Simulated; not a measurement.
# Chromium, beta-Sn type under RPBE: structure, energy and stiffness, part 2 of 2

What does RPBE give for chromium in the beta-Sn type structure? We relax it, solve it on a dense k-mesh, then scale the cell to 7 volumes from 88 to 112 % of the relaxed one and try a fit of the equation of state. The start is ferromagnetic. The k-meshes are 14×14×10 for the relaxation; 24×24×13 for the dense run; 17×17×9 for the volumes.

DFT, RPBE, plane waves (420 eV) with PAW, scalar-relativistic.

### Step 3. Single point on a dense mesh

The input, input.yaml:

```yaml
crystal:
  lattice:
    - [-1.743640915, 1.7435714702, 1.2038359804]
    - [1.7435714702, -1.743640915, 1.2038359804]
    - [2.8629274207, 2.8629274207, -1.2039631687]
  atoms:
    - { symbol: Cr, position: [0.999979168, 2.0832e-05, 0.0], spin: 1.5 }
    - { symbol: Cr, position: [0.750020832, 0.249979168, 0.5], spin: 1.5 }
hamiltonian:
  xc: rpbe
  pseudopotentials:
    kind: paw
    paw:
      Cr: "pseudopotentials/Cr.paw"
basis:
  ecutwfc: 420
  fft_grid_basis: typed
kpoints:
  mp_grid: { grid: [24, 24, 13], shift: [0, 0, 0] }
magnetization:
  spin_polarized: true
scf:
  occupations: { method: fermi_dirac, width: 0.05 }
```

Command:

```sh
> dft run input.yaml --threads 2 --pin off --max-ram 5120MiB --backend cpu --events-out ev --progress --plain --runs-dir out
```

Output, cut to the lines that bear on the results:

```text
Warning: RAYON_NUM_THREADS=2 ignored (pool sized by the plan → 2); use --threads N
[...]
Pseudopotentials: kind: paw
Pseudopotential: Cr, paw, valence charge 14, recommended cutoff 420 eV (normal), <dir>
Functional definition: RPBE
[...]
Crystal: 2 atoms, lattice volume = 24.037 Å³
Basis set: ecut = 420 eV, 465 PW (Γ)
Bands: 20, of which v1, the nominal top of the filled ones, is band 14 counted from 1 (13 counted from 0)
Symmetry: 4 space group operations
Space group: C2/c (ITA 15), of the structure as read, at distance tolerance 2.9e-5 Å
[...]
WARN: the starting moments were not kept: the SCF closed with an absolute magnetisation of 2.4e-6 μB, where they sum to 3 μB in size (2 sites). That is at most 0.1 of that sum. Measured as dr2_m measures the in/out step, that magnetisation stands 1.5e-12 eV from none, at or under the [...]
SCF converged after 10 iterations
Magnetization: -0.0000 μB (14.0000 up, 14.0000 down)
Absolute magnetization: 0.0000 μB (∫|ρ↑−ρ↓|, with the PAW one-centre terms)
Spin contamination: 0.0000 ħ² per cell (⟨S²⟩ above its minimum at these occupations)
Per-site moments (μB) at R_I (Å): [(2.6982205746583858e-8, 0.99316468465624), (2.6982205772795812e-8, 0.99316468465624)]
Free energy (F): -6764.078768 eV
[...]
E sigma→0 (E₀):  -6764.071875 eV
Entropy (-TS):   -0.013786 eV (-6.893 meV/atom)
Fermi energy:    18.516614 eV
[...]
```

Run time: 76 s. Hardware: 2 threads of Arm Neoverse V1, shared host; peak memory 1.6 GiB.

### Step 4. At 88 % of the relaxed volume

The input, input.yaml:

```yaml
crystal:
  lattice:
    - [-1.6709031408, 1.6708365929, 1.1536167243]
    - [1.6708365929, -1.6709031408, 1.1536167243]
    - [2.7434974586, 2.7434974586, -1.1537386068]
  atoms:
    - { symbol: Cr, position: [0.999979168, 2.0832e-05, 0.0], spin: 1.5 }
    - { symbol: Cr, position: [0.750020832, 0.249979168, 0.5], spin: 1.5 }
hamiltonian:
  xc: rpbe
  pseudopotentials:
    kind: paw
    paw:
      Cr: "pseudopotentials/Cr.paw"
basis:
  ecutwfc: 420
  fft_grid_basis: typed
kpoints:
  mp_grid: { grid: [17, 17, 9], shift: [0, 0, 0] }
magnetization:
  spin_polarized: true
scf:
  occupations: { method: fermi_dirac, width: 0.05 }
  lower_state_search: "off"
output:
  stress: true
```

Command:

```sh
> dft run input.yaml --threads 2 --pin off --max-ram 5120MiB --backend cpu --events-out ev --progress --plain --runs-dir out
```

Output, cut to the lines that bear on the results:

```text
Warning: RAYON_NUM_THREADS=2 ignored (pool sized by the plan → 2); use --threads N
[...]
[... 3 set-up lines as earlier in the session ...]
[...]
Crystal: 2 atoms, lattice volume = 21.153 Å³
Basis set: ecut = 420 eV, 409 PW (Γ)
Bands: 20, of which v1, the nominal top of the filled ones, is band 14 counted from 1 (13 counted from 0)
[... 1 set-up line as earlier in the session ...]
Space group: C2/c (ITA 15), of the structure as read, at distance tolerance 2.8e-5 Å
[...]
WARN: the starting moments were not kept: the SCF closed with an absolute magnetisation of 1.3e-6 μB, where they sum to 3 μB in size (2 sites). That is at most 0.1 of that sum. Measured as dr2_m measures the in/out step, that magnetisation stands 3.4e-13 eV from none, at or under the [...]
SCF converged after 17 iterations
Magnetization: 0.0000 μB (14.0000 up, 14.0000 down)
Absolute magnetization: 0.0000 μB (∫|ρ↑−ρ↓|, with the PAW one-centre terms)
Spin contamination: 0.0000 ħ² per cell (⟨S²⟩ above its minimum at these occupations)
Per-site moments (μB) at R_I (Å): [(-9.235169234646964e-8, 0.9517337983392737), (-9.235169233557841e-8, 0.9517337983392737)]
Free energy (F): -6763.769307 eV
[...]
E sigma→0 (E₀):  -6763.763059 eV
Entropy (-TS):   -0.012497 eV (-6.248 meV/atom)
Fermi energy:    21.472822 eV
[...]
--- Stress (GPa, compression-positive) ---
       38.384201       0.829357      -0.002788
        0.829357      38.384201      -0.002788
       -0.002788      -0.002788      38.114051
  P = ⅓ Tr σ = 38.2942 GPa (382.942 kbar)
```

It took 35 s on 2 threads of Arm Neoverse V1, shared host; peak memory 0.62 GiB.

### Step 5. At 92 % of the relaxed volume

Edit input.yaml of step 4 so:

```diff
@@ -2,5 +2,5 @@
   lattice:
-    - [-1.6709031408, 1.6708365929, 1.1536167243]
-    - [1.6708365929, -1.6709031408, 1.1536167243]
-    - [2.7434974586, 2.7434974586, -1.1537386068]
+    - [-1.6958456709, 1.6957781296, 1.1708374232]
+    - [1.6957781296, -1.6958456709, 1.1708374232]
+    - [2.7844512196, 2.7844512196, -1.1709611251]
   atoms:
@@ -26 +26,5 @@
   stress: true
+  write_density: true
+  write_potential: true
+  elf: true
+  volumetric_format: npy
```

Command:

```sh
> dft run input.yaml --threads 2 --pin off --max-ram 5120MiB --backend cpu --events-out ev --progress --plain --runs-dir out
```

Output, cut to the lines that bear on the results:

```text
Warning: RAYON_NUM_THREADS=2 ignored (pool sized by the plan → 2); use --threads N
[...]
[... 3 set-up lines as earlier in the session ...]
[...]
Crystal: 2 atoms, lattice volume = 22.114 Å³
Basis set: ecut = 420 eV, 427 PW (Γ)
Bands: 20, of which v1, the nominal top of the filled ones, is band 14 counted from 1 (13 counted from 0)
[... 2 set-up lines as earlier in the session ...]
[...]
WARN: the starting moments were not kept: the SCF closed with an absolute magnetisation of 1.6e-6 μB, where they sum to 3 μB in size (2 sites). That is at most 0.1 of that sum. Measured as dr2_m measures the in/out step, that magnetisation stands 4.9e-13 eV from none, at or under the [...]
Spin contamination: 0.0000 ħ² per cell (⟨S²⟩ above its minimum at these occupations)
Per-site moments (μB) at R_I (Å): [(-1.2422341255998902e-7, 0.9659408749435932), (-1.2422341263209767e-7, 0.9659408749435932)]
Free energy (F): -6763.951025 eV
[...]
E sigma→0 (E₀):  -6763.944555 eV
Entropy (-TS):   -0.012941 eV (-6.470 meV/atom)
Fermi energy:    20.400567 eV
[...]
--- Stress (GPa, compression-positive) ---
       22.833448       0.509453      -0.003414
        0.509453      22.833448      -0.003414
       -0.003414      -0.003414      22.778305
  P = ⅓ Tr σ = 22.8151 GPa (228.151 kbar)
--- Band table (eV; the first three rows and the last of 1386) ---
[... band rows left out ...]
[...]
```

It took 47 s on 2 threads of Arm Neoverse V1, shared host; peak memory 0.64 GiB.

Axes a, b and c in the maps are those of this run's conventional cell (a, b, c = 2.342, 4.796, 7.876 Å).

Density in a lattice plane of the grid's cell (edges 2.34 and 7.88 Å, at 0.250 of the third edge), which holds Cr. It is the smooth density of the valence electrons, not physical close to the nuclei.

Ten even steps from ' ' (0.28 e/Å³) to '@' (22.58 e/Å³):
```
                
                
                
  ::==::        
..**@@**..      
  ::==::        
                
                
                
                
                
                
                
          ::==::
..      ..**@@**
          ::==::
                
                
                
                
```
Columns run along the first of these edges and rows up along the second, over one cell in 8 and 20 even steps from the bottom left corner. Atoms in the plane (fractional): Cr at (0.25, 0.75), Cr at (0.75, 0.25).

### Step 6. At 96 % of the relaxed volume

Edit input.yaml of step 5 so:

```diff
@@ -2,5 +2,5 @@
   lattice:
-    - [-1.6958456709, 1.6957781296, 1.1708374232]
-    - [1.6957781296, -1.6958456709, 1.1708374232]
-    - [2.7844512196, 2.7844512196, -1.1709611251]
+    - [-1.7200753112, 1.7200068049, 1.1875659322]
+    - [1.7200068049, -1.7200753112, 1.1875659322]
+    - [2.8242344691, 2.8242344691, -1.1876914015]
   atoms:
@@ -26,5 +26 @@
   stress: true
-  write_density: true
-  write_potential: true
-  elf: true
-  volumetric_format: npy
```

Command:

```sh
> dft run input.yaml --threads 2 --pin off --max-ram 5120MiB --backend cpu --events-out ev --progress --plain --runs-dir out
```

Output, cut to the lines that bear on the results:

```text
Warning: RAYON_NUM_THREADS=2 ignored (pool sized by the plan → 2); use --threads N
[...]
[... 3 set-up lines as earlier in the session ...]
[...]
Crystal: 2 atoms, lattice volume = 23.076 Å³
Basis set: ecut = 420 eV, 439 PW (Γ)
Bands: 20, of which v1, the nominal top of the filled ones, is band 14 counted from 1 (13 counted from 0)
[... 2 set-up lines as earlier in the session ...]
[...]
WARN: the starting moments were not kept: the SCF closed with an absolute magnetisation of 1.7e-6 μB, where they sum to 3 μB in size (2 sites). That is at most 0.1 of that sum. Measured as dr2_m measures the in/out step, that magnetisation stands 5.3e-13 eV from none, at or under the [...]
Magnetization: 0.0000 μB (14.0000 up, 14.0000 down)
Absolute magnetization: 0.0000 μB (∫|ρ↑−ρ↓|, with the PAW one-centre terms)
Spin contamination: 0.0000 ħ² per cell (⟨S²⟩ above its minimum at these occupations)
Per-site moments (μB) at R_I (Å): [(-1.7103988852173568e-7, 0.9797418948800745), (-1.710398884421328e-7, 0.9797418948800745)]
Free energy (F): -6764.048908 eV
[...]
E sigma→0 (E₀):  -6764.042266 eV
Entropy (-TS):   -0.013283 eV (-6.641 meV/atom)
Fermi energy:    19.415730 eV
[...]
--- Stress (GPa, compression-positive) ---
       10.208906       0.216940       0.001555
        0.216940      10.208906       0.001555
        0.001555       0.001555      10.312466
  P = ⅓ Tr σ = 10.2434 GPa (102.434 kbar)
```

Wall time 35 s (2 threads of Arm Neoverse V1, shared host); peak memory 0.66 GiB.

### Step 7. At 100 % of the relaxed volume

Edit input.yaml of step 6 so:

```diff
@@ -2,5 +2,5 @@
   lattice:
-    - [-1.7200753112, 1.7200068049, 1.1875659322]
-    - [1.7200068049, -1.7200753112, 1.1875659322]
-    - [2.8242344691, 2.8242344691, -1.1876914015]
+    - [-1.743640915, 1.7435714702, 1.2038359804]
+    - [1.7435714702, -1.743640915, 1.2038359804]
+    - [2.8629274207, 2.8629274207, -1.2039631687]
   atoms:
@@ -26 +26,5 @@
   stress: true
+  write_density: true
+  write_potential: true
+  elf: true
+  volumetric_format: npy
```

Command:

```sh
> dft run input.yaml --threads 2 --pin off --max-ram 5120MiB --backend cpu --events-out ev --progress --plain --runs-dir out
```

Output, cut to the lines that bear on the results:

```text
Warning: RAYON_NUM_THREADS=2 ignored (pool sized by the plan → 2); use --threads N
[...]
[... 3 set-up lines as earlier in the session ...]
[...]
Crystal: 2 atoms, lattice volume = 24.037 Å³
Basis set: ecut = 420 eV, 465 PW (Γ)
Bands: 20, of which v1, the nominal top of the filled ones, is band 14 counted from 1 (13 counted from 0)
[... 2 set-up lines as earlier in the session ...]
[...]
WARN: the starting moments were not kept: the SCF closed with an absolute magnetisation of 2.3e-6 μB, where they sum to 3 μB in size (2 sites). That is at most 0.1 of that sum. Measured as dr2_m measures the in/out step, that magnetisation stands 1.1e-12 eV from none, at or under the [...]
Spin contamination: 0.0000 ħ² per cell (⟨S²⟩ above its minimum at these occupations)
Per-site moments (μB) at R_I (Å): [(-2.9384082925686547e-7, 0.99316468465624), (-2.938408294151625e-7, 0.99316468465624)]
Free energy (F): -6764.078624 eV
[...]
E sigma→0 (E₀):  -6764.071823 eV
Entropy (-TS):   -0.013604 eV (-6.802 meV/atom)
Fermi energy:    18.509216 eV
[...]
--- Stress (GPa, compression-positive) ---
       -0.058761      -0.035989       0.005927
       -0.035989      -0.058761       0.005927
        0.005927       0.005927       0.176296
  P = ⅓ Tr σ = 0.0196 GPa (0.196 kbar)
--- Band table (eV; the first three rows and the last of 1386) ---
[... band rows left out ...]
[...]
```

It took 49 s on 2 threads of Arm Neoverse V1, shared host; peak memory 0.67 GiB.

### Step 8. At 104 % of the relaxed volume

Edit input.yaml of step 7 so:

```diff
@@ -2,5 +2,5 @@
   lattice:
-    - [-1.743640915, 1.7435714702, 1.2038359804]
-    - [1.7435714702, -1.743640915, 1.2038359804]
-    - [2.8629274207, 2.8629274207, -1.2039631687]
+    - [-1.7665861899, 1.7665158313, 1.2196777442]
+    - [1.7665158313, -1.7665861899, 1.2196777442]
+    - [2.9006018387, 2.9006018387, -1.2198066063]
   atoms:
@@ -26,5 +26 @@
   stress: true
-  write_density: true
-  write_potential: true
-  elf: true
-  volumetric_format: npy
```

Command:

```sh
> dft run input.yaml --threads 2 --pin off --max-ram 5120MiB --backend cpu --events-out ev --progress --plain --runs-dir out
```

Output, cut to the lines that bear on the results:

```text
Warning: RAYON_NUM_THREADS=2 ignored (pool sized by the plan → 2); use --threads N
[...]
[... 3 set-up lines as earlier in the session ...]
[...]
Crystal: 2 atoms, lattice volume = 24.999 Å³
Basis set: ecut = 420 eV, 481 PW (Γ)
Bands: 20, of which v1, the nominal top of the filled ones, is band 14 counted from 1 (13 counted from 0)
[... 2 set-up lines as earlier in the session ...]
[...]
WARN: the starting moments were not kept: the SCF closed with an absolute magnetisation of 3.1e-6 μB, where they sum to 3 μB in size (2 sites). That is at most 0.1 of that sum. Measured as dr2_m measures the in/out step, that magnetisation stands 2.0e-12 eV from none, at or under the [...]
Magnetization: 0.0000 μB (14.0000 up, 14.0000 down)
Absolute magnetization: 0.0000 μB (∫|ρ↑−ρ↓|, with the PAW one-centre terms)
Spin contamination: 0.0000 ħ² per cell (⟨S²⟩ above its minimum at these occupations)
Per-site moments (μB) at R_I (Å): [(-4.4712022384869325e-7, 1.0062341398021115), (-4.471202237276996e-7, 1.0062341398021115)]
Free energy (F): -6764.052923 eV
[...]
E sigma→0 (E₀):  -6764.045940 eV
Entropy (-TS):   -0.013967 eV (-6.984 meV/atom)
Fermi energy:    17.672098 eV
[...]
--- Stress (GPa, compression-positive) ---
       -8.400993      -0.255577       0.007637
       -0.255577      -8.400993       0.007637
        0.007637       0.007637      -8.067979
  P = ⅓ Tr σ = -8.2900 GPa (-82.900 kbar)
```

Wall time 41 s (2 threads of Arm Neoverse V1, shared host); peak memory 0.68 GiB.

### Step 9. At 108 % of the relaxed volume

Edit input.yaml of step 8 so:

```diff
@@ -2,5 +2,5 @@
   lattice:
-    - [-1.7665861899, 1.7665158313, 1.2196777442]
-    - [1.7665158313, -1.7665861899, 1.2196777442]
-    - [2.9006018387, 2.9006018387, -1.2198066063]
+    - [-1.7889504146, 1.7888791652, 1.2351183422]
+    - [1.7888791652, -1.7889504146, 1.2351183422]
+    - [2.9373222159, 2.9373222159, -1.2352488355]
   atoms:
@@ -26 +26,5 @@
   stress: true
+  write_density: true
+  write_potential: true
+  elf: true
+  volumetric_format: npy
```

Command:

```sh
> dft run input.yaml --threads 2 --pin off --max-ram 5120MiB --backend cpu --events-out ev --progress --plain --runs-dir out
```

Output, cut to the lines that bear on the results:

```text
Warning: RAYON_NUM_THREADS=2 ignored (pool sized by the plan → 2); use --threads N
[...]
[... 3 set-up lines as earlier in the session ...]
[...]
Crystal: 2 atoms, lattice volume = 25.960 Å³
Basis set: ecut = 420 eV, 509 PW (Γ)
Bands: 20, of which v1, the nominal top of the filled ones, is band 14 counted from 1 (13 counted from 0)
[... 1 set-up line as earlier in the session ...]
Space group: C2/c (ITA 15), of the structure as read, at distance tolerance 3.0e-5 Å
[...]
WARN: the starting moments were not kept: the SCF closed with an absolute magnetisation of 4.1e-6 μB, where they sum to 3 μB in size (2 sites). That is at most 0.1 of that sum. Measured as dr2_m measures the in/out step, that magnetisation stands 3.6e-12 eV from none, at or under the [...]
Spin contamination: 0.0000 ħ² per cell (⟨S²⟩ above its minimum at these occupations)
Per-site moments (μB) at R_I (Å): [(-5.426698844750896e-7, 1.0189726331627111), (-5.42669884579162e-7, 1.0189726331627111)]
Free energy (F): -6763.982217 eV
[...]
E sigma→0 (E₀):  -6763.975024 eV
Entropy (-TS):   -0.014386 eV (-7.193 meV/atom)
Fermi energy:    16.896411 eV
[...]
--- Stress (GPa, compression-positive) ---
      -15.162913      -0.452714       0.007622
       -0.452714     -15.162913       0.007622
        0.007623       0.007623     -14.770574
  P = ⅓ Tr σ = -15.0321 GPa (-150.321 kbar)
--- Band table (eV; the first three rows and the last of 1386) ---
[... band rows left out ...]
[...]
```

It took 54 s on 2 threads of Arm Neoverse V1, shared host; peak memory 0.69 GiB.

### Step 10. At 112 % of the relaxed volume

Edit input.yaml of step 9 so:

```diff
@@ -2,5 +2,5 @@
   lattice:
-    - [-1.7889504146, 1.7888791652, 1.2351183422]
-    - [1.7888791652, -1.7889504146, 1.2351183422]
-    - [2.9373222159, 2.9373222159, -1.2352488355]
+    - [-1.8107690334, 1.810696915, 1.2501822456]
+    - [1.810696915, -1.8107690334, 1.2501822456]
+    - [2.9731467492, 2.9731467492, -1.2503143305]
   atoms:
```

Command:

```sh
> dft run input.yaml --threads 2 --pin off --max-ram 5120MiB --backend cpu --events-out ev --progress --plain --runs-dir out
```

Output, cut to the lines that bear on the results:

```text
Warning: RAYON_NUM_THREADS=2 ignored (pool sized by the plan → 2); use --threads N
[...]
[... 3 set-up lines as earlier in the session ...]
[...]
Crystal: 2 atoms, lattice volume = 26.921 Å³
Basis set: ecut = 420 eV, 535 PW (Γ)
Bands: 20, of which v1, the nominal top of the filled ones, is band 14 counted from 1 (13 counted from 0)
[... 2 set-up lines as earlier in the session ...]
[...]
WARN: the starting moments were not kept: the SCF closed with an absolute magnetisation of 5.2e-6 μB, where they sum to 3 μB in size (2 sites). That is at most 0.1 of that sum. Measured as dr2_m measures the in/out step, that magnetisation stands 6.5e-12 eV from none, at or under the [...]
Spin contamination: 0.0000 ħ² per cell (⟨S²⟩ above its minimum at these occupations)
Per-site moments (μB) at R_I (Å): [(-8.725686433791525e-7, 1.0314003534780505), (-8.725686434290154e-7, 1.0314003534780505)]
Free energy (F): -6763.875039 eV
[...]
E sigma→0 (E₀):  -6763.867612 eV
Entropy (-TS):   -0.014854 eV (-7.427 meV/atom)
Fermi energy:    16.175446 eV
[...]
--- Stress (GPa, compression-positive) ---
      -20.626104      -0.633521       0.006766
       -0.633521     -20.626104       0.006766
        0.006766       0.006766     -20.206245
  P = ⅓ Tr σ = -20.4862 GPa (-204.862 kbar)
--- Band table (eV; the first three rows and the last of 1386) ---
[... band rows left out ...]
[...]
```

It took 62 s on 2 threads of Arm Neoverse V1, shared host; peak memory 0.7 GiB.

### Step 11. Fitting the volumes

The cell was scaled evenly, with its shape and the fractional positions fixed.

```tsv
V (Å³/atom)	E − E₀ (meV/atom)	P from the stress (GPa)	P from the fit (GPa)
10.576	154.3	38.29	38.31
11.057	63.6	22.82	22.77
11.538	14.7	10.24	10.20
12.019	0.0	0.02	-0.01
12.499	12.9	-8.29	-8.31
12.980	48.4	-15.03	-15.07
13.461	102.1	-20.49	-20.58
```

Fit (Birch-Murnaghan, third order): V₀ = 12.018 Å³/atom, B₀ = 230 GPa, B₀′ = 4.2, largest residual 0.04 meV/atom.

### Step 12. Outcome

What follows sums up all 2 parts.

| quantity | value |
| --- | --- |
| space group (spins left aside) | Fddd (No. 70) |
| conventional cell | a = 2.408 Å, b = 4.932 Å, c = 8.097 Å |
| volume | 12.019 Å³/atom |
| shortest distance | 2.408 Å |
| gap on the mesh | none (levels filled in part) |
| magnetic state | non-magnetic |
| relative to bcc, antiferromagnetic | +228 meV/atom |
| V₀, B₀, B₀′ | 12.018 Å³/atom, 230 GPa, 4.2 |

**Reading.** The relaxation shrank the cell by 4.6 % in volume. What began as beta-Sn type has relaxed into Fddd. What follows belongs to that structure, not to the type named at the start. The mesh has less symmetry than the lattice, which may have let the distortion in. It lies 228 meV/atom above the element's reference form at the same level (bcc, antiferromagnetic, from a run of its own); part of this is magnetic energy, as this run has no moments. The moments die out: the run ends non-magnetic. No gap shows: it is a metal or semimetal at this level. B₀ comes out at 230 GPa; letting shape and positions relax at each volume could only lower it.
